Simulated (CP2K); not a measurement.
# GeSiH6O (SMILES [SiH3][O][GeH3]): GFN2-xTB

Aim: the energy change on altering one bond length of GeSiH6O at GFN2-xTB, from 2 runs. 

The calculation is run with CP2K 2026.2.

8 further runs of the same task are left out: 2 that didn't finish, 6 set aside as unsound or not needed.

## Step 1: Starting point

GeSiH6O has 9 atoms, charge 0, and is taken as a singlet. SMILES: `[SiH3][O][GeH3]`. Geometry: relaxed at PBE0-D4/def2-TZVP.

Bond lengths: Si1–O2 1.633 Å, O2–Ge3 1.776 Å, Si1–H4 1.490 Å, Si1–H5 1.484 Å, Si1–H6 1.490 Å, Ge3–H7 1.532 Å, Ge3–H8 1.538 Å, Ge3–H9 1.538 Å. Some angles: Si1–O2–Ge3 134.7°, O2–Si1–H4 111.0°, O2–Si1–H5 108.2°, O2–Si1–H6 111.0°, O2–Ge3–H7 105.5°, O2–Ge3–H8 108.4°, O2–Ge3–H9 108.4°, H4–Si1–H5 109.4°, H4–Si1–H6 107.8°, H5–Si1–H6 109.4°.

## Step 2: The energy at GFN2-xTB

Contents of molecule.xyz:

```xyz
9

Si    -0.686600     1.033100    -0.921400
O      0.592700     0.201900    -0.339400
Ge     0.809800    -1.049500     0.901700
H     -1.697500     0.113200    -1.514500
H     -0.195800     1.964800    -1.966700
H     -1.355600     1.810800     0.159300
H      2.310800    -1.355600     0.917000
H     -0.018800    -2.280500     0.498400
H      0.329300    -0.484400     2.248700
```

Contents of gas.inp:

```
&GLOBAL
  PROJECT_NAME gas
  RUN_TYPE ENERGY
  PRINT_LEVEL MEDIUM
&END
&FORCE_EVAL
  METHOD Quickstep
  &DFT
    ! Quickstep
    &QS
      METHOD XTB
      EPS_DEFAULT 1.0E-10
      &XTB
        GFN_TYPE TBLITE
        &TBLITE
          METHOD GFN2
        &END
        CHECK_ATOMIC_CHARGES F
      &END
    &END
    &POISSON
      PERIODIC NONE
      POISSON_SOLVER ANALYTIC
    &END
    &SCF
      SCF_GUESS ATOMIC
      EPS_SCF 1.0E-06
      MAX_SCF 150
      ADDED_MOS 4
      &DIAGONALIZATION
        ALGORITHM STANDARD
      &END
      &MIXING
        METHOD DIRECT_P_MIXING
        ALPHA 0.4
      &END
      &SMEAR ON
        METHOD FERMI_DIRAC
        ELECTRONIC_TEMPERATURE [K] 300
      &END
    &END
    &PRINT
      &MOMENTS
        PERIODIC F
        REFERENCE COM
        MAX_MOMENT 1
      &END
      &MO ON
        ENERGIES T
        OCCUPATION_NUMBERS T
        NDIGITS 6
        &EACH
          QS_SCF 0
        &END
        ADD_LAST NUMERIC
      &END
      &HIRSHFELD OFF
      &END
    &END
  &END
  &SUBSYS
    &CELL
      ABC 12 12.2 12.2
      PERIODIC NONE
    &END
    &TOPOLOGY
      COORD_FILE_NAME molecule.xyz
      COORD_FILE_FORMAT XYZ
      &CENTER_COORDINATES
      &END
    &END
  &END
&END
```

On the command line:

```console
$ OMP_NUM_THREADS=1 cp2k.psmp -i gas.inp > gas.out 2>&1
```

The log of the run:

```text
CP2K| version string:                                       CP2K version 2026.2
[...]
 GLOBAL| Method name                                                        CP2K
[...]
 GLOBAL| Run type                                                         ENERGY
[...]
                             - Atoms:                                          9
[...]
                             - Spherical basis functions:                     28
[...]
 Number of electrons:                                                         20
[...]
  *** SCF run converged in    16 steps ***
[...]
  Fermi energy:                                                -0.22065122172016
[...]
 TB_DIPOLE| Moment [Debye]         -0.54019121      -0.52674743       0.65643095
 TB_DIPOLE| Derivative [a.u.]       0.00000000       0.00000000       0.00000000
[...]
 ENERGY| Total FORCE_EVAL ( QS ) energy [hartree]            -10.846091795116424
[...]
```

Wall time 1.2 s (1 thread of Intel Xeon at 2.70GHz, shared host); peak memory 0.19 GiB.

## Step 3: The distorted shape, same level

Contents of molecule.xyz:

```xyz
9

Si    -0.878505     1.157787    -1.008705
O      0.592700     0.201900    -0.339400
Ge     0.809800    -1.049500     0.901700
H     -1.889405     0.237887    -1.601805
H     -0.387705     2.089487    -2.054005
H     -1.547505     1.935487     0.071995
H      2.310800    -1.355600     0.917000
H     -0.018800    -2.280500     0.498400
H      0.329300    -0.484400     2.248700
```

Contents of job.inp:

```
&GLOBAL
 PROJECT_NAME job
 RUN_TYPE ENERGY
 PRINT_LEVEL MEDIUM
&END GLOBAL
&FORCE_EVAL
 METHOD QS
 &DFT
  # Quickstep
  &QS
   METHOD XTB
   EPS_DEFAULT 1.0E-10
   &XTB
    GFN_TYPE TBLITE
    &TBLITE
     METHOD GFN2
    &END TBLITE
    CHECK_ATOMIC_CHARGES F
   &END XTB
  &END QS
  &POISSON
   PERIODIC NONE
   POISSON_SOLVER ANALYTIC
  &END POISSON
  &SCF
   SCF_GUESS ATOMIC
   EPS_SCF 1.0E-06
   MAX_SCF 150
   ADDED_MOS 4
   &DIAGONALIZATION
    ALGORITHM STANDARD
   &END DIAGONALIZATION
   &MIXING
    METHOD DIRECT_P_MIXING
    ALPHA 0.4
   &END MIXING
   &SMEAR ON
    METHOD FERMI_DIRAC
    ELECTRONIC_TEMPERATURE [K] 300
   &END SMEAR
  &END SCF
  # extra output
  &PRINT
   &MOMENTS
    PERIODIC F
    REFERENCE COM
    MAX_MOMENT 1
   &END MOMENTS
   &MO ON
    ENERGIES T
    OCCUPATION_NUMBERS T
    NDIGITS 6
    &EACH
     QS_SCF 0
    &END EACH
    ADD_LAST NUMERIC
   &END MO
   &HIRSHFELD OFF
   &END HIRSHFELD
  &END PRINT
 &END DFT
 # atoms, cell and kinds
 &SUBSYS
  # box in angstrom
  &CELL
   ABC 12.2 12.4 12.3
   PERIODIC NONE
  &END CELL
  &TOPOLOGY
   COORD_FILE_NAME molecule.xyz
   COORD_FILE_FORMAT XYZ
   &CENTER_COORDINATES
   &END CENTER_COORDINATES
  &END TOPOLOGY
 &END SUBSYS
&END FORCE_EVAL
```

On the command line:

```console
$ OMP_NUM_THREADS=1 cp2k.psmp job.inp > job.out
```

The log of the run:

```text
CP2K| version string:                                       CP2K version 2026.2
[...]
 GLOBAL| Method name                                                        CP2K
[...]
 GLOBAL| Run type                                                         ENERGY
[...]
                             - Atoms:                                          9
[...]
                             - Spherical basis functions:                     28
[...]
 Number of electrons:                                                         20
[...]
  *** SCF run converged in    22 steps ***
[...]
  Fermi energy:                                                -0.24902218770225
[...]
 TB_DIPOLE| Moment [Debye]         -1.69323356       0.63324944      -0.29036837
 TB_DIPOLE| Derivative [a.u.]       0.00000000       0.00000000       0.00000000
[...]
 ENERGY| Total FORCE_EVAL ( QS ) energy [hartree]            -10.825216817054079
[...]
```

Wall time 1.1 s (1 thread of Intel Xeon at 2.70GHz, shared host); peak memory 0.19 GiB.

## Step 4: Outcome

Level: GFN2-xTB.

| quantity | value |
| --- | --- |
| first shape: total energy | -10.84609 Eh |
| first shape: dipole moment (from atomic charges alone) | 1.00 D |
| first shape: HOMO energy | -11.28 eV |
| first shape: LUMO energy | -5.11 eV |
| first shape: HOMO–LUMO gap | 6.18 eV |
| first shape: dispersion energy | -12.61 kJ/mol |
| distorted shape: total energy | -10.82522 Eh |
| distorted shape: dipole moment (from atomic charges alone) | 1.83 D |
| distorted shape: HOMO energy | -11.32 eV |
| distorted shape: LUMO energy | -5.88 eV |
| distorted shape: HOMO–LUMO gap | 5.43 eV |
| distorted shape: dispersion energy | -12.04 kJ/mol |
| energy change with the Si1–O2 bond stretched from 1.633 to 1.878 Å | 0.568 eV |

What this shows: With the Si1–O2 bond stretched from 1.633 to 1.878 Å the energy rises by 0.57 eV (13.1 kcal/mol). The first shape isn't relaxed at this level, so the change isn't measured from a minimum. The dipole (first shape) comes from point charges on the atoms alone, without atomic dipoles, so it is partial. The dipole (distorted shape) comes from point charges on the atoms alone, without atomic dipoles, so it is partial.
